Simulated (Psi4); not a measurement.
**C2H3N (isocyanomethane) at MP2/pcseg-2 (density fitting, density fitting for correlation, sweep point 10)**

What is the electronic atomisation energy of C2H3N (isocyanomethane) at MP2/pcseg-2 (density fitting, density fitting for correlation, sweep point 10)? 

Program for the calculation: Psi4 1.11.

### 1 The structure to begin with

The species is C2H3N (6 atoms), typed as a singlet with charge 0. As SMILES, `[C-]#[N+]C`. Geometry: relaxed at GFN2-xTB.

Bond lengths: C1–N2 1.161 Å, N2–C3 1.396 Å, C3–H4 1.091 Å, C3–H5 1.091 Å, C3–H6 1.091 Å. Angles: C1–N2–C3 179.8°, N2–C3–H4 109.4°, N2–C3–H5 109.5°, N2–C3–H6 109.4°, H4–C3–H5 109.5°, H4–C3–H6 109.5°, H5–C3–H6 109.5°.

### 2 A single-point energy at MP2/pcseg-2 (density fitting, density fitting for correlation, sweep point 10) (run 1)

Input file calc.inp:

```
memory 1600 mb

molecule {
  C      1.50259683    -3.23213087     1.65882049
  N      0.65970339    -1.42952112     0.73266572
  C     -0.34447818     0.74169861    -0.38055305
  H     -2.13603303     0.27996293    -1.29225142
  H      0.97744194     1.46591725    -1.78826673
  H     -0.65924986     2.17407321     1.06958499
  units bohr
  symmetry c1
}

set globals {
  reference rhf
  puream true
  scf_type df
  num_frozen_docc 3
}

energy('mp2/pcseg-2')
```

On the command line:

```bash
psi4 -i calc.inp -o calc.out -n 1
```

calc.out:

```text
Psi4 1.11 release

   => Loading Basis Set <=

    Name: PCSEG-2
    Role: ORBITAL
    Keyword: BASIS

         ---------------------------------------------------------
                                   SCF
                              RHF Reference
                        1 Threads,   1525 MiB Core
         ---------------------------------------------------------

  ==> Geometry <==

    Molecular point group: c1
    Full point group: C1

    Geometry (in Bohr), charge = 0, multiplicity = 1:

[... 97 lines left out ...]
   @DF-RHF iter   2:  -131.93134590732902   -4.99809e-02   8.79309e-04 DIIS/ADIIS
[... 6 lines left out ...]
   @DF-RHF iter   9:  -131.93895556524890   -8.28607e-10   2.33810e-08 DIIS
[... 36 lines left out ...]
    Two-Electron Energy =                 104.7508511650002561
[... 63 lines left out ...]
	 Same-Spin Energy          =      -0.1166847074107483 [Eh]
[... 11 lines left out ...]
	 SCS Total Energy          =    -132.4327979880650616 [Eh]
[... 2 lines left out ...]
	total time  =          0 seconds =       0.00 minutes

    Psi4 run time: 0:00:01.22
```

Run time: 2 s. Hardware: 1 thread of Intel Xeon 6975P-C (Granite Rapids), shared host; peak memory 0.25 GiB.

### 3 The C atom, same level (run 2)

Input file input.inp:

```
memory 1600 mb

molecule mol {
  0 3
  C      0.00000000     0.00000000     0.00000000
  units au
  symmetry c1
}

set basis pcseg-2
set reference uhf
set puream true
set scf_type df
set num_frozen_docc 1
set maxiter 150

E, wfn = energy('mp2', return_wfn=True)
```

On the command line:

```bash
psi4 input.inp input.out -n 1
```

input.out:

```text
Psi4 1.11 release

   => Loading Basis Set <=

    Name: PCSEG-2
    Role: ORBITAL
    Keyword: BASIS

         ---------------------------------------------------------
                                   SCF
                              UHF Reference
                        1 Threads,   1525 MiB Core
         ---------------------------------------------------------

  ==> Geometry <==

    Molecular point group: c1
    Geometry (in Bohr), charge = 0, multiplicity = 3:

[... 92 lines left out ...]
   @DF-UHF iter   3:   -37.67074149011607   -1.01732e+00   5.08949e-03 DIIS/ADIIS
[... 7 lines left out ...]
  Energy and wave function converged.
[... 49 lines left out ...]
    Nuclear Repulsion Energy =              0.0000000000000000
[... 64 lines left out ...]
	 Singles Energy            =      -0.0000000000000000 [Eh]
[... 12 lines left out ...]
	 SCS Total Energy          =     -37.7558309774562204 [Eh]
[... 2 lines left out ...]
	total time  =          0 seconds =       0.00 minutes

    Psi4 run time: 0:00:00.50
```

Run time: 1.3 s. Hardware: 1 thread of Intel Xeon 6975P-C (Granite Rapids), shared host; peak memory 0.19 GiB.

Run 3 isn't shown in full; the table further down has it.

### 4 The N atom at the same level (run 4)

Input file job.inp:

```
memory 1600 MB

molecule m {
  0 4
  N      0.00000000     0.00000000     0.00000000
  units au
  symmetry c1
}

set basis pcseg-2
set reference uhf
set puream true
set scf_type df
set num_frozen_docc 1
set maxiter 150

e_tot, wfn = energy('mp2', return_wfn=True)
```

Run the same way, it converges to -54.49173 Eh (log not shown).

### 5 The series

```
run                                                                            level  frozen core orbitals  SCF iteration cap  fitting correlation  partner  energy (Eh)  HOMO energy (eV)  LUMO energy (eV)  correlation energy (mEh)  wall time
  1   MP2/pcseg-2 (density fitting, density fitting for correlation, sweep point 10)                     3                  –      density fitting     base  -132.434763            -12.84              2.34                    -495.8        2 s
  2  UMP2/pcseg-2 (density fitting, density fitting for correlation, sweep point 10)                     1                150      density fitting    atoms   -37.753422            -11.92              0.71                     -64.3      1.3 s
  3                                    UHF/pcseg-2 (density fitting, sweep point 10)                     0                150                    –    atoms    -0.499878            -13.60                 –                         –     0.95 s
  4  UMP2/pcseg-2 (density fitting, density fitting for correlation, sweep point 10)                     1                150      density fitting    atoms   -54.491733            -15.53              3.24                     -92.9      1.2 s
```

### 6 What came out

At MP2/pcseg-2 (density fitting, density fitting for correlation, sweep point 10), 3 core orbitals frozen:

| quantity | value |
| --- | --- |
| N atom: total energy | -54.49173 Eh |
| N atom: HOMO energy (Hartree–Fock orbitals) (highest over α and β) | -15.53 eV |
| N atom: LUMO energy (Hartree–Fock orbitals) (lowest over α and β) | 3.24 eV |
| N atom: correlation energy (1 core orbital frozen) | -92.9 mEh |
| N atom: ⟨S²⟩ | 3.758 |
| electronic atomisation energy | 25.485 eV |

Taking the molecule apart into free atoms costs 25.48 eV (588 kcal/mol), before zero-point energy and without spin-orbit coupling. All runs together took 5.5 s, the longest 2 s.
